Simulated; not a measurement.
# Tl2Cl: one candidate structure, part 4 of 4

Aim: relax Tl2Cl from this start, anti-quartz type (P3_121, No. 152), and see where it ends.

DFT PBE, scalar-relativistic, plane waves, PAW. Earlier steps stand in the parts before.

### Step 5. The relaxation

input.yaml reads:

```yaml
crystal:
  lattice:
    - [7.8352568614, 0.0, 0.0]
    - [-3.9176284307, 6.7855314871, 0.0]
    - [0.0, 0.0, 6.6109967029]
  atoms:
    - { symbol: Tl, position: [0.2467466906, 0.2787935246, 0.2564944575] }
    - { symbol: Tl, position: [0.7212064754, 0.967953166, 0.5898277908] }
    - { symbol: Tl, position: [0.032046834, 0.7532533094, 0.9231611242] }
    - { symbol: Tl, position: [0.2787935246, 0.2467466906, 0.7435055425] }
    - { symbol: Tl, position: [0.967953166, 0.7212064754, 0.4101722092] }
    - { symbol: Tl, position: [0.7532533094, 0.032046834, 0.0768388758] }
    - { symbol: Cl, position: [0.4011402129, 0.0, 0.3333333333] }
    - { symbol: Cl, position: [0.0, 0.4011402129, 0.6666666667] }
    - { symbol: Cl, position: [0.5988597871, 0.5988597871, 0.0] }
basis:
  ecutwfc: 420
kpoints:
  mp_grid: { grid: [6, 6, 6] }
hamiltonian:
  xc: pbe
scf:
  occupations: { method: gaussian, width: 0.1 }
output:
  forces: true
  stress: true
  eigenvalues: true
relax:
  adjacent_minimum: "off"
  f_tol: 0.01
  max_steps: 80
  cell: { stress_tol: 0.05 }
```

The run is started by

```
> dft run input.yaml --threads 1 --pin off --max-ram 2560MiB --backend cpu --events-out ev --progress --plain --runs-dir out
```

What it wrote:

```text
Warning: RAYON_NUM_THREADS=1 ignored (pool sized by the plan → 1); use --threads N
Engine: dft, x86_64-unknown-linux-gnu
Pseudopotentials: kind: paw
Pseudopotential: Tl, paw, valence charge 13, recommended cutoff 420 eV (normal), Tl.paw
Pseudopotential: Cl, paw, valence charge 7, recommended cutoff 420 eV (normal), Cl.paw
Functional definition: PBE
  parameter kappa = 0.804
  parameter beta = 0.06672455060314922
  exchange = pbe_x(kappa = kappa, mu = beta*pi^2/3)
  correlation = pbe_c(beta = beta)
Crystal: 9 atoms, lattice volume = 351.483 Å³
Basis set: ecut = 420 eV, 6857 PW (Γ), exchange–correlation on 108×108×90 points (8 copies of the dense FFT grid, shifted against one another)
Bands: 60, of which v1, the nominal top of the filled ones, is band 50 counted from 1 (49 counted from 0)
Symmetry: 6 space group operations
Space group: P3121 (ITA 152), of the structure as read, at distance tolerance 7.1e-5 Å
k-points: 34 of 216 (time reversal used)
Non-local potential: Tl, projectors of the file, l = 0: 2, l = 1: 2, l = 2: 2, l = 3: 1
Non-local potential: Cl, projectors of the file, l = 0: 2, l = 1: 2, l = 2: 2
PAW form: soft (Blöchl's): semilocal exchange-correlation on the pseudo side does not see the compensation charge
PAW one-centre angular grid: Tl, 590 points (default); XC on 64 Gauss nodes
PAW one-centre angular grid: Cl, 110 points (default); XC on 64 Gauss nodes
Initial density: superposition of atomic densities (neutral atoms: chi_scale 0, normalization atom), corrected by the library's trained network
Initial wavefunctions: pseudopotential atomic-orbital guess
Functional: x = pbe(κ = 0.804, μ = 0.2195149727645171), c = pbe(β = 0.06672455060314922)
SCF iter   1: F=—  HF=-71907.579141 eV  |F-HF|=—  |Δ(HF+E_count)|=         —  Δρ=1.62e-3  dr2=3.93e-2  ethr=1.77e-3  ⟨swp⟩=6.2  Hψ=7342  notcnv=0  defer=3
preconditioner: auto → LDOS  [metal: Δε(μ)=0.050 eV  Ē_g=11.551 eV  σ=0.100 eV  W_gap=0.27  n_scr=70 (ndim 8)  ℏωp=19.7 eV  f_vac=0.165  D(μ)=3.24/eV (n_scr^D=8)  β→1.0]
SCF iter   2: F=—  HF=-71907.569183 eV  |F-HF|=—  |Δ(HF+E_count)|=   9.96e-3  Δρ=1.61e-3  dr2=1.67e-2  ethr=3.97e-5  ⟨swp⟩=2.9  Hψ=4055  notcnv=0  defer=8
SCF iter   3: F=—  HF=-71907.566213 eV  |F-HF|=—  |Δ(HF+E_count)|=   2.97e-3  Δρ=5.62e-4  dr2=3.50e-3  ethr=1.69e-5  ⟨swp⟩=2.0  Hψ=3547  notcnv=0  defer=8
SCF iter   4: F=—  HF=-71907.565658 eV  |F-HF|=—  |Δ(HF+E_count)|=   5.54e-4  Δρ=1.68e-4  dr2=3.68e-4  ethr=3.54e-6  ⟨swp⟩=3.0  Hψ=3615  notcnv=0  defer=8
SCF iter   5: F=—  HF=-71907.565614 eV  |F-HF|=—  |Δ(HF+E_count)|=   4.47e-5  Δρ=4.63e-5  dr2=2.32e-5  ethr=3.72e-7  ⟨swp⟩=2.0  Hψ=2450  notcnv=0  defer=8
SCF iter   6: F=—  HF=-71907.565764 eV  |F-HF|=—  |Δ(HF+E_count)|=   1.50e-4  Δρ=1.01e-5  dr2=7.44e-7  ethr=2.34e-8  ⟨swp⟩=2.7  Hψ=3791  notcnv=0  defer=8
SCF iter   7: F=-71907.565764 eV  HF=-71907.565764 eV  |F-HF|=2.17e-9  |Δ(HF+E_count)|=   4.35e-7  Δρ=3.20e-6  dr2=4.76e-8  ethr=1.01e-10  ⟨swp⟩=10.0  Hψ=8886  notcnv=0
SCF 1 converged in 7 iterations: F = -71907.565764 eV  dr2 = 4.76e-8
relax step   1: F+E_penalty+E_count = -71907.56576415 eV  Δ(F+E_penalty+E_count) = +0.000e0 eV  max|allowed force component| = 5.277e-2 eV/Å  Δτ_max = 0.0000 Å  P = -0.011 GPa  Ω = 351.483 Å³  (7 SCF iters, dr2 threshold 1.00e-7 eV, accepted)
Crystal: 9 atoms, lattice volume = 351.714 Å³
Initial density: handed on by an earlier stage of this run
Initial wavefunctions: those handed on with the density
iter 1 solved again at ethr=1.08e-6 eV; its pass at ethr=3.10e-3 eV (dr2=1.07e-3 eV) is discarded
SCF iter   1: F=—  HF=-71907.569029 eV  |F-HF|=—  |Δ(HF+E_count)|=         —  Δρ=4.63e-4  dr2=1.41e-3  ethr=1.08e-6  ⟨swp⟩=3.0  Hψ=9185  notcnv=0
preconditioner: auto → LDOS  [metal: Δε(μ)=0.053 eV  Ē_g=11.552 eV  σ=0.100 eV  W_gap=0.29  n_scr=70 (ndim 8)  ℏωp=19.7 eV  f_vac=0.159  D(μ)=3.11/eV (n_scr^D=8)  β→1.0]
SCF iter   2: F=—  HF=-71907.569073 eV  |F-HF|=—  |Δ(HF+E_count)|=   4.38e-5  Δρ=5.05e-4  dr2=1.49e-3  ethr=1.08e-6  ⟨swp⟩=2.0  Hψ=3638  notcnv=0
SCF iter   3: F=—  HF=-71907.568642 eV  |F-HF|=—  |Δ(HF+E_count)|=   4.31e-4  Δρ=7.08e-5  dr2=1.66e-5  ethr=1.08e-6  ⟨swp⟩=2.0  Hψ=3624  notcnv=0
SCF iter   4: F=—  HF=-71907.568799 eV  |F-HF|=—  |Δ(HF+E_count)|=   1.57e-4  Δρ=2.21e-5  dr2=3.62e-6  ethr=1.67e-8  ⟨swp⟩=2.0  Hψ=3627  notcnv=0
SCF iter   5: F=—  HF=-71907.568798 eV  |F-HF|=—  |Δ(HF+E_count)|=   6.74e-7  Δρ=6.70e-6  dr2=1.80e-7  ethr=3.65e-9  ⟨swp⟩=2.3  Hψ=3623  notcnv=0
SCF iter   6: F=-71907.568798 eV  HF=-71907.568798 eV  |F-HF|=8.79e-9  |Δ(HF+E_count)|=   5.67e-8  Δρ=1.69e-6  dr2=1.99e-8  ethr=1.76e-10  ⟨swp⟩=4.1  Hψ=6107  notcnv=0
SCF 2 converged in 6 iterations: F = -71907.568798 eV  dr2 = 1.99e-8
relax step   2: F+E_penalty+E_count = -71907.56879845 eV  Δ(F+E_penalty+E_count) = -3.034e-3 eV  max|allowed force component| = 9.840e-3 eV/Å  Δτ_max = 0.0134 Å  P = +0.007 GPa  Ω = 351.714 Å³  energy of the carried Pulay correction = -3.093e-5 eV  (6 SCF iters, dr2 threshold 1.74e-7 eV, accepted)
Initial wavefunctions: pseudopotential atomic-orbital guess (no wavefunctions were taken with the density)
iter 1 solved again at ethr=4.51e-8 eV; its pass at ethr=3.10e-3 eV (dr2=4.47e-5 eV) is discarded
SCF iter   1: F=—  HF=-71907.568678 eV  |F-HF|=—  |Δ(HF+E_count)|=         —  Δρ=3.25e-6  dr2=2.28e-8  ethr=4.51e-8  ⟨swp⟩=3.0  Hψ=13563  notcnv=0
preconditioner: auto → LDOS  [metal: Δε(μ)=0.053 eV  Ē_g=11.551 eV  σ=0.100 eV  W_gap=0.29  n_scr=70 (ndim 8)  ℏωp=19.7 eV  f_vac=0.159  D(μ)=3.13/eV (n_scr^D=8)  β→1.0]
SCF iter   2: F=—  HF=-71907.568833 eV  |F-HF|=—  |Δ(HF+E_count)|=   1.55e-4  Δρ=1.68e-6  dr2=1.43e-8  ethr=2.30e-11  ⟨swp⟩=2.0  Hψ=3740  notcnv=0
SCF iter   3: F=—  HF=-71907.568833 eV  |F-HF|=—  |Δ(HF+E_count)|=   1.24e-8  Δρ=4.34e-7  dr2=1.27e-9  ethr=1.45e-11  ⟨swp⟩=2.0  Hψ=3625  notcnv=0
SCF iter   4: F=—  HF=-71907.568833 eV  |F-HF|=—  |Δ(HF+E_count)|=   8.82e-9  Δρ=2.21e-7  dr2=2.15e-10  ethr=1.28e-12  ⟨swp⟩=2.2  Hψ=3470  notcnv=0
SCF iter   5: F=-71907.568833 eV  HF=-71907.568833 eV  |F-HF|=8.15e-10  |Δ(HF+E_count)|=  6.26e-10  Δρ=7.56e-8  dr2=9.59e-12  ethr=1.00e-12  ⟨swp⟩=4.9  Hψ=7618  notcnv=0
SCF 3 converged in 5 iterations: F = -71907.568833 eV  dr2 = 9.59e-12
relax step   3: F+E_penalty+E_count = -71907.56883282 eV  Δ(F+E_penalty+E_count) = -3.437e-5 eV  max|allowed force component| = 9.829e-3 eV/Å  Δτ_max = 0.0000 Å  P = +0.007 GPa  Ω = 351.714 Å³  stress off target by 3.66e-2 GPa  SCF on the basis re-selected at this cell (its energy is not comparable with the rows above)  (5 SCF iters)
basis re-selected at this cell: Δ(F+E_penalty+E_count) = -3.437e-5 eV, ΔP = -0.000 GPa vs the last step (what re-selecting the basis moved, of the pressure what is left beyond the Pulay correction that the steps carried, after the strain that the cell walked since its last selection, with what the two solves' SCF thresholds leave and, on support functions, any second-order correction that the steps lacked; it is no measure of the basis error at this ecutwfc). This SCF's stress stands 3.66e-2 GPa from its target on what of the cell is left free (relax.cell.stress_tol is 5.00e-2 GPa) and its largest allowed force component is 9.83e-3 eV/Å (relax.f_tol is 1.00e-2 eV/Å): within both
SCF converged after 5 iterations
Free energy (F): -71907.568833 eV
Harris-Foulkes:  -71907.568833 eV  (|F-HF|=8.15e-10)
Internal energy: -71907.553183 eV  (E = F + TS)
E sigma→0 (E₀):  -71907.561008 eV
Entropy (-TS):   -0.015649 eV (-1.739 meV/atom)
Fermi energy:    5.143363 eV
--- Per-component energies (eV) ---
  E_band       = -431.250997
  E_kinetic    = 2473.698034
  E_local      = -8331.967331  (includes V_loc(G=0)·N_el)
  E_nonlocal   = 1990.424429
  E_hartree    = 3133.192136
  E_xc         = -1703.598831
  E_vxc        = -1214.238239  (∫ρ·V_xc dr)
  E_paw        = -62955.452688  (= ΣΔE_a)
  E_vpaw       = -1615.552751  (= ΣTr[D̂ρ^β])
  E_aug_tail   = 0.000471  (compensation charges beyond the density's cutoff)
  E_ewald      = -6513.849403
  E_smearing   = -0.015649  (= −TS)
  E_closure    = 0.000000  (closes the sum)
  Σ components = -71907.568833   (vs F -71907.568833, Δ=0.00e0)
--- Forces (eV/Å), atoms counted from 1 ---
  atom   1  Tl     0.00982877     0.00228727     0.00850220
  atom   2  Tl    -0.00689522     0.00736833     0.00850220
  atom   3  Tl    -0.00293355    -0.00965560     0.00850220
  atom   4  Tl    -0.00293355     0.00965560    -0.00850220
  atom   5  Tl     0.00982877    -0.00228727    -0.00850220
  atom   6  Tl    -0.00689522    -0.00736833    -0.00850220
  atom   7  Cl     0.00659296    -0.00000000     0.00000000
  atom   8  Cl    -0.00329648     0.00570967    -0.00000000
  atom   9  Cl    -0.00329648    -0.00570967     0.00000000
  max |Σ_I F_I| component: 3.77e-17 eV/Å
--- Stress (GPa, compression-positive) ---
       -0.008371       0.000000       0.000000
        0.000000      -0.008371      -0.000000
        0.000000      -0.000000       0.036644
  P = ⅓ Tr σ = 0.0066 GPa (0.066 kbar)
--- Band table (eV; the first three rows and the last of 34) ---
  k-point 0: bands = ["-10.4799", "-10.4280", "-10.4280", "-6.9524", "-6.9524", "-6.9405", "-6.7545", "-6.7545", "-6.7375", "-6.7286", "-6.7230", "-6.7230", "-6.6996", "-6.6897", "-6.6897", "-6.6272", "-6.6272", "-6.6104", "-6.5867", "-6.5671", "-6.5671", "-6.5538", "-6.5416", "-6.5416", "-6.5146", "-6.5001", "-6.5001", "-6.4646", "-6.4646", "-6.4379", "-6.3376", "-6.3376", "-6.3195", "-2.4719", "-1.9137", "-1.9137", "-0.2585", "-0.2585", "0.5952", "0.6655", "1.1859", "1.1859", "1.3220", "1.5519", "1.7808", "1.7808", "2.3708", "2.3708", "4.3136", "4.5209", "4.5209", "5.7458", "5.7458", "6.1579", "7.8869", "8.0106", "8.0106", "8.0161", "8.5934", "8.5934"]
  k-point 1: bands = ["-10.4766", "-10.4348", "-10.4238", "-6.9224", "-6.9215", "-6.9137", "-6.7468", "-6.7391", "-6.7296", "-6.7123", "-6.7085", "-6.7019", "-6.6908", "-6.6883", "-6.6814", "-6.6344", "-6.6243", "-6.6084", "-6.5920", "-6.5792", "-6.5654", "-6.5600", "-6.5459", "-6.5382", "-6.5280", "-6.5234", "-6.5128", "-6.4772", "-6.4754", "-6.4550", "-6.3714", "-6.3497", "-6.3436", "-2.4034", "-1.8476", "-1.8238", "-0.7107", "-0.2881", "0.1203", "0.8847", "1.1634", "1.2390", "1.3133", "1.6387", "1.7021", "1.8413", "2.2898", "2.4199", "4.6112", "4.6314", "5.0357", "5.9049", "6.0553", "6.3922", "7.3286", "7.7208", "8.0410", "8.2242", "8.5533", "8.6607"]
  k-point 2: bands = ["-10.4678", "-10.4444", "-10.4216", "-6.8438", "-6.8436", "-6.8429", "-6.7239", "-6.7141", "-6.7141", "-6.6954", "-6.6903", "-6.6801", "-6.6749", "-6.6591", "-6.6480", "-6.6337", "-6.6222", "-6.6221", "-6.5983", "-6.5857", "-6.5853", "-6.5716", "-6.5679", "-6.5575", "-6.5395", "-6.5356", "-6.5307", "-6.5072", "-6.4947", "-6.4936", "-6.4389", "-6.4090", "-6.4074", "-2.1957", "-1.6218", "-1.6189", "-1.2353", "-0.7375", "-0.5152", "1.0108", "1.1692", "1.2087", "1.3358", "1.5615", "1.8220", "1.9343", "2.1725", "2.4568", "5.1795", "5.2086", "5.7294", "6.2271", "6.7463", "7.0294", "7.2693", "7.4189", "7.5826", "8.0988", "8.3587", "8.6391"]
  k-point 33: bands = ["-10.4500", "-10.4405", "-10.4405", "-6.7774", "-6.7664", "-6.7664", "-6.7256", "-6.7237", "-6.7237", "-6.6997", "-6.6997", "-6.6917", "-6.6752", "-6.6752", "-6.6449", "-6.6218", "-6.6177", "-6.6035", "-6.6035", "-6.5931", "-6.5784", "-6.5784", "-6.5659", "-6.5659", "-6.5296", "-6.5247", "-6.5247", "-6.5147", "-6.4886", "-6.4878", "-6.4878", "-6.4822", "-6.4822", "-2.1432", "-2.1432", "-1.4223", "-0.8690", "-0.8690", "-0.5764", "1.1608", "1.1608", "1.2240", "1.4733", "1.5474", "1.5474", "1.8767", "2.1615", "2.1615", "5.7235", "5.7235", "6.3023", "6.4379", "6.7150", "6.7150", "7.5017", "8.0323", "8.0666", "8.0666", "8.3424", "8.5952"]
--- Relaxed structure (2 steps of the walk, 2 accepted, 1 SCFs on fresh bases) ---
  F+E_penalty+E_count = -71907.56883282 eV   max|allowed force component| = 9.829e-3 eV/Å   (the final SCF, on the basis selected at the relaxed cell)
  cell:  # Å, volume = 351.7142 Å³
    - [7.8356994894614855, -3.276105976277685e-20, -3.563754597867079e-34]
    - [-3.9178497447307428, 6.7859148142944035, -1.3032372371177599e-33]
    - [-3.006917362543094e-34, -1.4433203340206853e-33, 6.614602773994808]
  atoms:
    - { symbol: Tl, position: [0.24812868095903004, 0.27921788007720955, 0.257917964562016] }
    - { symbol: Tl, position: [0.7207821199227906, 0.9689108008818206, 0.5912512978953495] }
    - { symbol: Tl, position: [0.031089199118179534, 0.7518713190409699, 0.9245846312286826] }
    - { symbol: Tl, position: [0.2792178800772095, 0.24812868095903, 0.742082035437984] }
    - { symbol: Tl, position: [0.9689108008818204, 0.7207821199227905, 0.40874870210465053] }
    - { symbol: Tl, position: [0.7518713190409699, 0.031089199118179527, 0.07541536877131733] }
    - { symbol: Cl, position: [0.4017690999002863, 2.9937271770113e-20, 0.33333333333333337] }
    - { symbol: Cl, position: [9.64809094710826e-35, 0.4017690999002863, 0.6666666666666667] }
    - { symbol: Cl, position: [0.5982309000997137, 0.5982309000997138, -1.5105594306166574e-35] }
```

Wall time 1.8 min (1 thread of Intel Xeon 6975P-C (Granite Rapids), shared host); peak memory 0.83 GiB.

Step by step:

| step | energy from step 1 (eV/cell) | largest force component (eV/Å) | pressure (GPa) | volume (Å³) |
| --- | --- | --- | --- | --- |
| 1 | 0.0000 | 0.0528 | -0.01 | 351.48 |
| 2 | -0.0030 | 0.0098 | 0.01 | 351.71 |
| 3 | -0.0031 | 0.0098 | 0.01 | 351.71 |

Step 1 is the start. Step 3 repeats the geometry before it on a plane-wave basis chosen anew for that cell, so its energy need not be comparable with the rows above.

|  | before | after | change |
| --- | --- | --- | --- |
| a (Å) | 7.835 | 7.836 | 0.0 % |
| b (Å) | 7.835 | 7.836 | 0.0 % |
| c (Å) | 6.611 | 6.615 | +0.1 % |
| volume (Å³/atom) | 39.05 | 39.08 | +0.1 % |
| shortest distance (Å) | 3.023 | 3.020 | -0.1 % |
| space group (0.01 Å) | P3_121 | P3_121 | same |

Forces and stress were held to the start's 6 operations: a distortion of lower symmetry was not tested.

### Step 6. A further run, with the input changed

input.yaml reads:

```yaml
crystal:
  lattice:
    - [7.8356994895, 0.0, 0.0]
    - [-3.9178497447, 6.7859148143, 0.0]
    - [0.0, 0.0, 6.614602774]
  atoms:
    - { symbol: Tl, position: [0.248128681, 0.2792178801, 0.2579179646] }
    - { symbol: Tl, position: [0.7207821199, 0.9689108009, 0.5912512979] }
    - { symbol: Tl, position: [0.0310891991, 0.751871319, 0.9245846312] }
    - { symbol: Tl, position: [0.2792178801, 0.248128681, 0.7420820354] }
    - { symbol: Tl, position: [0.9689108009, 0.7207821199, 0.4087487021] }
    - { symbol: Tl, position: [0.751871319, 0.0310891991, 0.0754153688] }
    - { symbol: Cl, position: [0.4017690999, 0.0, 0.3333333333] }
    - { symbol: Cl, position: [0.0, 0.4017690999, 0.6666666667] }
    - { symbol: Cl, position: [0.5982309001, 0.5982309001, 0.0] }
basis:
  ecutwfc: 420
kpoints:
  mp_grid: { grid: [6, 6, 6] }
hamiltonian:
  xc: pbe
  hubbard: { sites: [{ species: Tl, l: f, u_eff: 4.0 }] }
scf:
  occupations: { method: gaussian, width: 0.1 }
  max_iter: 80
output:
  forces: true
  eigenvalues: true
  stress: true
```

The run is started by

```
> dft run input.yaml --threads 1 --pin off --max-ram 2560MiB --backend cpu --events-out ev --progress --plain --runs-dir out
```

What it wrote:

```text
Error: inconsistent input (hamiltonian.hubbard.sites[].l, hamiltonian.hubbard.sites[].shell): hamiltonian.hubbard: the Tl pseudopotential carries no l=3 pseudo-atomic shell — pick an l its table provides
```

It took 0.1 s on 1 thread of Intel Xeon 6975P-C (Granite Rapids), shared host; peak memory 0.088 GiB.

### Step 7. Diagnosis

The run ended at the input check. The line that matters: «inconsistent input (hamiltonian.hubbard.sites[].l, hamiltonian.hubbard.sites[].shell): hamiltonian.hubbard: the Tl pseudopotential carries no l=3 pseudo-atomic shell — pick an l its table provides»

The suspect setting: hamiltonian.hubbard.sites is [{species: Tl, l: f, u_eff: 4.0}]. The Hubbard term names a species or shell that the system's potentials don't have.

The cure: delete hamiltonian.hubbard.sites.

### Step 8. Results

What follows sums up all 4 parts. Changes of volume or cell count from the first structure of part 1.

Formation energies count from the elements, computed with the same settings in runs not shown here.

```
                          quantity                                                                       value
                              cell  a = 7.836 Å, b = 7.836 Å, c = 6.615 Å, α = 90.00°, β = 90.00°, γ = 120.00°
                       space group                                                            P3_121 (No. 152)
                            volume                                                               39.08 Å³/atom
                   gap on the mesh                                                                none (metal)
formation energy from the elements                                                              -0.480 eV/atom
```

What this shows: The space group stayed P3_121, and from the first guess the volume went from 34.93 to 39.08 Å³/atom. With -0.48 eV/atom it lies under the elements, which doesn't yet make it stable against other compounds of them. Spin-orbit coupling is left out for Tl. The final runs have no spin polarisation, so no magnetic state was tried and one may lie lower.
